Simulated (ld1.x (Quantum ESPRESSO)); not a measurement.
# Lead: generating and testing a PAW potential

Do these settings give a usable potential? It is generated, then checked for transferability, scattering, ghosts and hardness.

Method: ld1.x (Quantum ESPRESSO) 7.5, PBE, scalar-relativistic.

4 further runs of the same task are left out: 3 that didn't finish, 1 set aside as unsound or not needed.

## Step 1: The atom and the settings

Typed settings, in words:

```json
{
  "element": "lead (Pb, Z = 82)",
  "type": "PAW",
  "frozen core": "[Xe] 4f14 5d10",
  "valence charge": "4",
  "reference configuration": "6s2 6p2",
  "partial waves": "6s (bound): rcut 2.00, rcutus 2.34 bohr; 6s channel at -0.15 Ry: rcut 2.00, rcutus 2.34 bohr; 6p (bound): rcut 1.85, rcutus 2.30 bohr; 6p channel at 4.85 Ry: rcut 1.85, rcutus 2.30 bohr",
  "local potential": "all-electron potential smoothed inside 1.85 bohr (lloc = -1)",
  "core correction": "Bessel-smoothed model core, default radius (core density twice the valence density)",
  "augmentation charge": "PSQ, radius 1.90 bohr"
}
```

The nodes and maxima of the atom's own shells, from an earlier all-electron run, set the scale for the radii.

All-electron outer shells of the reference configuration (PBE, scalar-relativistic, ld1.x):

```json
{"shell": "5p", "level (eV)": "-85.83", "outermost node (bohr)": "0.49", "outermost maximum (bohr)": "0.88"}
{"shell": "5d", "level (eV)": "-21.18", "outermost node (bohr)": "0.52", "outermost maximum (bohr)": "1.07"}
{"shell": "6s", "level (eV)": "-12.04", "outermost node (bohr)": "1.01", "outermost maximum (bohr)": "1.95"}
{"shell": "6p", "level (eV)": "-3.50", "outermost node (bohr)": "1.18", "outermost maximum (bohr)": "2.67"}
```

## Step 2: Generation

The input, Pb.in:

```
 &input
   title='Pb', zed=82., rel=1, dft='PBE', iswitch=3,
   config='[Xe] 4f14 5d10 6s2 6p2',
   nld=2, rlderiv=2.55, eminld=-3.0, emaxld=5.0, deld=0.02
 /
 &inputp
   pseudotype=3, lpaw=.true., tm=.true., lloc=-1, rcloc=1.85,
   nlcc=.true., new_core_ps=.true.,
   which_augfun='PSQ', rmatch_augfun=1.90,
   file_pseudopw='Pb.UPF', file_wfcaegen='ae.wfc', file_wfcncgen='nc.wfc', file_beta='beta', file_chi='chi', file_wfcusgen='us.wfc'
 /
4
6S  1  0   2.00   0.00  2.00  2.34  0.0
6S  1  0   0.00  -0.15  2.00  2.34  0.0
6P  2  1   2.00   0.00  1.85  2.30  0.0
6P  2  1   0.00   4.85  1.85  2.30  0.0
 &test
   configts(1)='6s2 6p2'
 /
```

Command:

```bash
$ ld1.x < Pb.in > Pb.out
```

The output, Pb.out (without the banner and most projector matrices):

```text
     Program LD1 v.7.5
     --------------------------- All-electron run ----------------------------

     Pb
     scalar relativistic calculation

     atomic number is 82.00
     dft =PBE   lsd =0 sic =0 latt =0  beta=0.20 tr2=1.0E-14
     Exchange-correlation= PBE
                           (   1   4   3   4   0   0   0)
     mesh =1281 r(mesh) =  98.81810 a.u. xmin = -7.00 dx = 0.01250
     1 Ry =  13.60569312 eV, c = 137.03599908

     n l     nl                  e(Ry)          e(Ha)          e(eV)
     1 0     1S 1( 2.00)     -6478.0679     -3239.0339    -88138.6038
     2 0     2S 1( 2.00)     -1158.6573      -579.3286    -15764.3356
     2 1     2P 1( 6.00)      -993.6451      -496.8225    -13519.2297
     3 0     3S 1( 2.00)      -278.1385      -139.0693     -3784.2672
     3 1     3P 1( 6.00)      -230.8358      -115.4179     -3140.6813
     4 0     4S 1( 2.00)       -62.9731       -31.4865      -856.7923
     4 1     4P 1( 6.00)       -47.4752       -23.7376      -645.9325
     3 2     3D 1(10.00)      -182.6494       -91.3247     -2485.0723
     5 0     5S 1( 2.00)       -10.5956        -5.2978      -144.1611
     5 1     5P 1( 6.00)        -6.3087        -3.1544       -85.8346
     4 2     4D 1(10.00)       -29.5533       -14.7766      -402.0927
     4 3     4F 1(14.00)        -9.7674        -4.8837      -132.8923
     5 2     5D 1(10.00)        -1.5565        -0.7782       -21.1771
     6 0     6S 1( 2.00)        -0.8849        -0.4425       -12.0398
     6 1     6P 1( 2.00)        -0.2571        -0.1285        -3.4974

     final scf error:  3.7E-15 reached in  31 iterations

     Etot =  -41763.824751 Ry,  -20881.912375 Ha, -568225.783204 eV

     Ekin =   47222.243069 Ry,   23611.121535 Ha,  642491.347777 eV
     Encl = -104292.783425 Ry,  -52146.391713 Ha,-1418975.606225 eV
     Eh   =   16079.498780 Ry,    8039.749390 Ha,  218772.725967 eV
     Exc  =    -772.783175 Ry,    -386.391587 Ha,  -10514.250723 eV

     normalization and overlap integrals

     s(1S/1S) =  1.000000  <r> =   0.0160  <r2> =    0.0004  r(max) =   0.0099
     s(2S/2S) =  1.000000  <r> =   0.0676  <r2> =    0.0054  r(max) =   0.0575
     s(2P/2P) =  1.000000  <r> =   0.0614  <r2> =    0.0046  r(max) =   0.0476
     s(3S/3S) =  1.000000  <r> =   0.1745  <r2> =    0.0348  r(max) =   0.1601
     s(3P/3P) =  1.000000  <r> =   0.1765  <r2> =    0.0361  r(max) =   0.1622
     s(4S/4S) =  1.000000  <r> =   0.3842  <r2> =    0.1665  r(max) =   0.3609
     s(4P/4P) =  1.000000  <r> =   0.4100  <r2> =    0.1909  r(max) =   0.3842
     s(3D/3D) =  1.000000  <r> =   0.1599  <r2> =    0.0299  r(max) =   0.1311
     s(5S/5S) =  1.000000  <r> =   0.8534  <r2> =    0.8160  r(max) =   0.7932
     s(5P/5P) =  1.000000  <r> =   0.9771  <r2> =    1.0769  r(max) =   0.8766
     s(4D/4D) =  1.000000  <r> =   0.4310  <r2> =    0.2143  r(max) =   0.3890
     s(4F/4F) =  1.000000  <r> =   0.4539  <r2> =    0.2467  r(max) =   0.3520
     s(5D/5D) =  1.000000  <r> =   1.3050  <r2> =    1.9863  r(max) =   1.0707
     s(6S/6S) =  1.000000  <r> =   2.3105  <r2> =    6.0709  r(max) =   1.9509
     s(6P/6P) =  1.000000  <r> =   3.3779  <r2> =   13.3649  r(max) =   2.6665

     ------------------------ End of All-electron run ------------------------

     --------------------- Generating PAW atomic setup --------------------

      Generating local potential from pseudized AE potential:
      Matching radius rcloc =   1.8500

      Local pseudo, rcloc= 1.856 Estimated cut-off energy=     7.32 Ry

      Computing core charge for nlcc:

       r > 1.90 : true rho core
      Core charge pseudized with two Bessel functions
      Integrated core pseudo-charge :  14.76
      Wfc-us  6S rcutus= 2.324  Estimated cut-off energy=     8.78 Ry
      Wfc-us  6S rcutus= 2.324  Estimated cut-off energy=    10.34 Ry
      Wfc-us  6P rcutus= 2.324  Estimated cut-off energy=    13.47 Ry
      Wfc-us  6P rcutus= 2.324  Estimated cut-off energy=    25.42 Ry

     Required augmentation: PSQ   radius:    1.900000

     Q pseudized with Bessel functions
     Expected ecutrho=      83.5523 due to l1=  1   l2=  1

     Estimated PAW energy = -776.746956 Ryd

     The PAW screened D coefficients
     3.36573     2.54512     0.00000     0.00000
     2.54512     1.92880     0.00000     0.00000
     0.00000     0.00000     0.42206     0.70801
     0.00000     0.00000     0.70801     1.46235

     The PAW descreened D coefficients (US)
     1.06852     0.75211     0.00000     0.00000
     0.75211     0.52900     0.00000     0.00000
     0.00000     0.00000     0.58413     0.80929
     0.00000     0.00000     0.80929     4.44743

     ------------------- End of pseudopotential generation -------------------

     [... the all-electron block is printed once more ...]


     Computing logarithmic derivative in   2.55244
     Computing logarithmic derivative in   2.55244
     Computing the partial wave expansion
     R is outside the sphere for l=    0 j= 0.00
     R is outside the sphere for l=    0 j= 0.00
     R is outside the sphere for l=    1 j= 0.00
     R is outside the sphere for l=    1 j= 0.00

     ---------------------- Testing the pseudopotential ----------------------

     Pb
     scalar relativistic calculation

     atomic number is 82.00   valence charge is  4.00
     dft = SLA  PW   PBX  PBC   lsd =0 sic =0 latt =0  beta=0.20 tr2=1.0E-14
     mesh =1281 r(mesh) =  98.81810 xmin = -7.00 dx = 0.01250

     n l     nl             e AE (Ry)        e PS (Ry)    De AE-PS (Ry)
     1 0     6S   1( 2.00)       -0.88491       -0.88491        0.00000
     2 1     6P   1( 2.00)       -0.25706       -0.25706        0.00000

     eps = 4.7E-15  iter =  3

     Etot =  -41763.824751 Ry,  -20881.912375 Ha, -568225.783204 eV
     Etotps =  -776.746960 Ry,    -388.373480 Ha,  -10568.180778 eV

     Ekin =      22.574086 Ry,      11.287043 Ha,     307.136091 eV
     Encl =     -31.670364 Ry,     -15.835182 Ha,    -430.897260 eV
     Ehrt =       5.132490 Ry,       2.566245 Ha,      69.831089 eV
     Ecxc =    -772.783173 Ry,    -386.391586 Ha,  -10514.250698 eV
     (Ecc =     -21.384141 Ry,     -10.692071 Ha,    -290.946063 eV)

     ---------------------- End of pseudopotential test ----------------------
```

Wall time 1.8 s (1 thread, shared host). (Generation and the later configuration tests together.)

All-electron and pseudo partial waves u(r) = r·R(r), from the program's wave files:

| r (bohr) | 6s AE | 6s PS |
| --- | --- | --- |
| 0.117 | -0.1656 | 0.0860 |
| 0.234 | 0.1443 | 0.1708 |
| 0.351 | 0.2021 | 0.2532 |
| 0.468 | -0.0833 | 0.3321 |
| 0.585 | -0.3173 | 0.4065 |
| 0.702 | -0.3765 | 0.4754 |
| 0.819 | -0.2914 | 0.5382 |
| 0.936 | -0.1265 | 0.5942 |
| 1.053 | 0.0645 | 0.6430 |
| 1.170 | 0.2478 | 0.6843 |
| 1.287 | 0.4061 | 0.7180 |
| 1.404 | 0.5329 | 0.7441 |
| 1.521 | 0.6280 | 0.7628 |
| 1.638 | 0.6940 | 0.7742 |
| 1.755 | 0.7350 | 0.7785 |
| 1.872 | 0.7555 | 0.7762 |
| 1.989 | 0.7596 | 0.7676 |
| 2.106 | 0.7508 | 0.7529 |
| 2.223 | 0.7323 | 0.7325 |
| 2.340 | 0.7067 | 0.7067 |
| 2.457 | 0.6761 | 0.6761 |
| 2.574 | 0.6421 | 0.6421 |
| 2.691 | 0.6061 | 0.6061 |
| 2.808 | 0.5692 | 0.5692 |
| 2.925 | 0.5323 | 0.5323 |
| 3.042 | 0.4958 | 0.4958 |

## Step 3: Configuration tests

The input, Pb.test.in:

```
 &input
   title='Pb', zed=82., rel=1, dft='PBE', iswitch=2,
   config='[Xe] 4f14 5d10 6s2 6p2'
 /
 &test
   file_pseudo='Pb.UPF', nconf=8,
   configts(1)='6s2 6p2',
   configts(2)='6s2 6p1',
   configts(3)='6s2 6p0',
   configts(4)='6s1 6p0',
   configts(5)='6s0 6p4',
   configts(6)='6s1 6p2',
   configts(7)='6s1 6p3',
   configts(8)='6s2 6p1.5'
 /
```

Command:

```bash
$ ld1.x < Pb.test.in > Pb.test.out
```

Pb.test.out, the pseudopotential blocks:

```text
     ---------------------- Testing the pseudopotential ----------------------

     Pb
     scalar relativistic calculation

     atomic number is 82.00   valence charge is  4.00
     dft =SLA  PW   PBX  PBC   lsd =0 sic =0 latt =0  beta=0.20 tr2=1.0E-14
     mesh =1281 r(mesh) =  98.81810 xmin = -7.00 dx = 0.01250

     n l     nl             e AE (Ry)        e PS (Ry)    De AE-PS (Ry)
     1 0     6S   1( 2.00)       -0.88491       -0.88491        0.00000
     2 1     6P   1( 2.00)       -0.25706       -0.25706        0.00000

     eps = 4.7E-15  iter =  3

     Etot =  -41763.824751 Ry,  -20881.912375 Ha, -568225.783202 eV
     Etotps =  -776.746960 Ry,    -388.373480 Ha,  -10568.180778 eV

     Ekin =      22.574086 Ry,      11.287043 Ha,     307.136091 eV
     Encl =     -31.670364 Ry,     -15.835182 Ha,    -430.897259 eV
     Ehrt =       5.132490 Ry,       2.566245 Ha,      69.831089 eV
     Ecxc =    -772.783173 Ry,    -386.391586 Ha,  -10514.250698 eV
     (Ecc =     -21.384141 Ry,     -10.692071 Ha,    -290.946063 eV)

     ---------------------- End of pseudopotential test ----------------------

     ---------------------- Testing the pseudopotential ----------------------

     Pb
     [...]
     n l     nl             e AE (Ry)        e PS (Ry)    De AE-PS (Ry)
     1 0     6S   1( 2.00)       -1.41319       -1.41986        0.00668  !
     2 1     6P   1( 1.00)       -0.72442       -0.72829        0.00387

     eps = 8.7E-16  iter = 10

     Etot =  -41763.341467 Ry,  -20881.670733 Ha, -568219.207784 eV
     Etotps =  -776.262041 Ry,    -388.131021 Ha,  -10561.583115 eV
     dEtot_ae =       0.483284 Ry
     dEtot_ps =       0.484919 Ry,   Delta E=      -0.001635 Ry

     [...]
     ---------------------- End of pseudopotential test ----------------------

     ---------------------- Testing the pseudopotential ----------------------

     Pb
     [...]
     n l     nl             e AE (Ry)        e PS (Ry)    De AE-PS (Ry)
     1 0     6S   1( 2.00)       -2.01698       -2.03991        0.02293  !
     2 1     6P   1( 0.00)       -1.26226       -1.27802        0.01576  !

     eps = 2.4E-15  iter = 10

     Etot =  -41762.353306 Ry,  -20881.176653 Ha, -568205.763176 eV
     Etotps =  -775.264411 Ry,    -387.632205 Ha,  -10548.009664 eV
     dEtot_ae =       1.471445 Ry
     dEtot_ps =       1.482550 Ry,   Delta E=      -0.011105 Ry

     [...]
     ---------------------- End of pseudopotential test ----------------------

     ---------------------- Testing the pseudopotential ----------------------

     Pb
     [...]
     n l     nl             e AE (Ry)        e PS (Ry)    De AE-PS (Ry)
     1 0     6S   1( 1.00)       -2.75538       -2.81587        0.06049  !
     2 1     6P   1( 0.00)       -1.91770       -1.96141        0.04371  !

     eps = 1.3E-15  iter =  7

     Etot =  -41759.971226 Ry,  -20879.985613 Ha, -568173.353323 eV
     Etotps =  -772.840685 Ry,    -386.420342 Ha,  -10515.033189 eV
     dEtot_ae =       3.853525 Ry
     dEtot_ps =       3.906276 Ry,   Delta E=      -0.052751 Ry

     [...]
     ---------------------- End of pseudopotential test ----------------------
```

4 tests gave no usable energy difference (6s0 6p4; 6s1 6p2; 6s1 6p3; 6s2 6p1.5); the test run stopped with "negative rho".

The tests as a table, with energies relative to 6s2 6p2.

```tsv
valence configuration	charge	ΔE all-electron (eV)	error AE − PS (meV)
6s2 6p1	+1	6.575	-22
6s2 6p0	+2	20.020	-151
6s1 6p0	+3	52.430	-718
```

## Step 4: Does it scatter like the atom?

Taken from the files of the generation run. The phase is arctan(r·u′/u) with u = r·R, unwrapped, with energies in Ry. A pole is an energy at which the radial function vanishes at the test radius. The pseudo phase is shifted by a multiple of π to meet the all-electron one at the reference energy. Levels narrower than the energy grid can be missing from the poles. Where the grid stepped over a known ghost or core level, its pole and its step of π were put in at the level's energy. The last column is the largest difference on the grid between −1 and +1 Ry.

| channel | radius (bohr) | reference (Ry) | poles AE | poles PS | window around the reference with phases within 0.05 rad (Ry) | largest difference near zero (rad) |
| --- | --- | --- | --- | --- | --- | --- |
| s | 2.55 | -0.88 | 0.62 | -1.25, 0.62 | above -1.2 | 0.000 |
| p | 2.55 | -0.26 | 2.44 | 2.43 | the whole range | 0.002 |

Phases (rad) along the scan:

| E (Ry) | p AE | p PS | s AE | s PS |
| --- | --- | --- | --- | --- |
| -3.00 | 1.307 | 1.305 | 1.250 | 4.391 |
| -2.52 | 1.273 | 1.272 | 1.180 | 4.321 |
| -2.04 | 1.225 | 1.223 | 1.044 | 4.185 |
| -1.56 | 1.148 | 1.147 | 0.682 | 3.822 |
| -1.08 | 1.007 | 1.006 | -0.428 | -0.428 |
| -0.60 | 0.686 | 0.685 | -1.190 | -1.190 |
| -0.12 | -0.140 | -0.140 | -1.425 | -1.425 |
| 0.36 | -0.958 | -0.959 | -1.532 | -1.532 |
| 0.84 | -1.277 | -1.279 | -1.599 | -1.599 |
| 1.32 | -1.419 | -1.421 | -1.649 | -1.649 |
| 1.80 | -1.500 | -1.502 | -1.694 | -1.694 |
| 2.28 | -1.555 | -1.557 | -1.742 | -1.742 |
| 2.76 | -1.598 | -1.599 | -1.800 | -1.799 |
| 3.24 | -1.635 | -1.636 | -1.881 | -1.880 |
| 3.72 | -1.671 | -1.672 | -2.015 | -2.015 |
| 4.20 | -1.710 | -1.711 | -2.294 | -2.299 |
| 4.68 | -1.757 | -1.757 | -2.984 | -3.015 |

## Step 5: Plane-wave convergence, by spherical Bessel functions

This step uses the generator's waves and projectors in a separate script. Basis: spherical Bessel functions vanishing at 20 bohr, q² up to the cutoff; potential fixed at the reference.

All-electron valence levels (Ry): 6s -0.8849, 6p -0.2571. The lowest levels of each channel (Ry) by cutoff; the last column sums, over occupied levels, occupation times the distance from the level at 400 Ry. A positive value at high cutoff is not a bound level.

| cutoff (Ry) | s #1 | s #2 | p #1 | d #1 | f #1 | Σ f·Δε (mRy) |
| --- | --- | --- | --- | --- | --- | --- |
| 6 | -0.8852 | -0.0420 | -0.2562 | -0.0037 | 0.1025 | 3.1 |
| 8 | -0.8854 | -0.0420 | -0.2570 | -0.0761 | 0.1025 | 1.4 |
| 10 | -0.8854 | -0.0421 | -0.2574 | -0.1373 | 0.1025 | 0.6 |
| 12 | -0.8854 | -0.0421 | -0.2574 | -0.1966 | 0.1025 | 0.4 |
| 15 | -0.8854 | -0.0421 | -0.2575 | -0.2468 | 0.1025 | 0.3 |
| 400 | -1.2465 | -0.8855 | -0.2575 | -0.3468 | 0.1025 | 0.0 |

The sum stays within 10 mRy from 6 Ry or less and within 1 mRy from 10 Ry. The sum leaves out empty levels, which can need more. Ghost test: ghost states, bound below the all-electron valence or empty levels of the same l: s at -17.0 eV, d at -4.7 eV.

## Step 6: Outcome

```
                                                quantity                                     value
               cutoffs for 10 and 1 mRy, occupied levels                    6 Ry or less and 10 Ry
                                            bound ghosts             s at -16.96 eV, d at -4.72 eV
                            largest test error (AE − PS)  -718 meV, for 6s1 6p0 (4 tests unsolved)
largest phase difference near zero energy, channels read                                 0.002 rad
         lowest eigenvalue of the overlap (Bessel basis)                                 0.271 (s)
               density cutoff estimated by the generator                                     84 Ry
```

In words: A bound ghost (s, d) makes it unfit for use: electrons can fall into a state that the atom doesn't have. By total energies transferability is poor: the largest error is 718 meV on 52.4 eV, for 6s1 6p0. That test lies far up in energy; among those under 40 eV, nearer to bonding, the largest error is 151 meV. The test run broke off, so later configurations gave nothing; the verdict rests on few tests. The potential is soft on the atom at that tolerance: the looser tolerance needs 6 Ry or less. The slowest occupied level is 6p: taken alone it needs 8 Ry to come within 1 mRy, against 6 Ry or less for 6s. Near zero energy the phases of the channels with partial waves agree within 0.002 rad. The pseudo curves have a pole with no partner nearby in the atom's: s at -1.25 Ry. These are tests on the free atom; a crystal test is still owed.
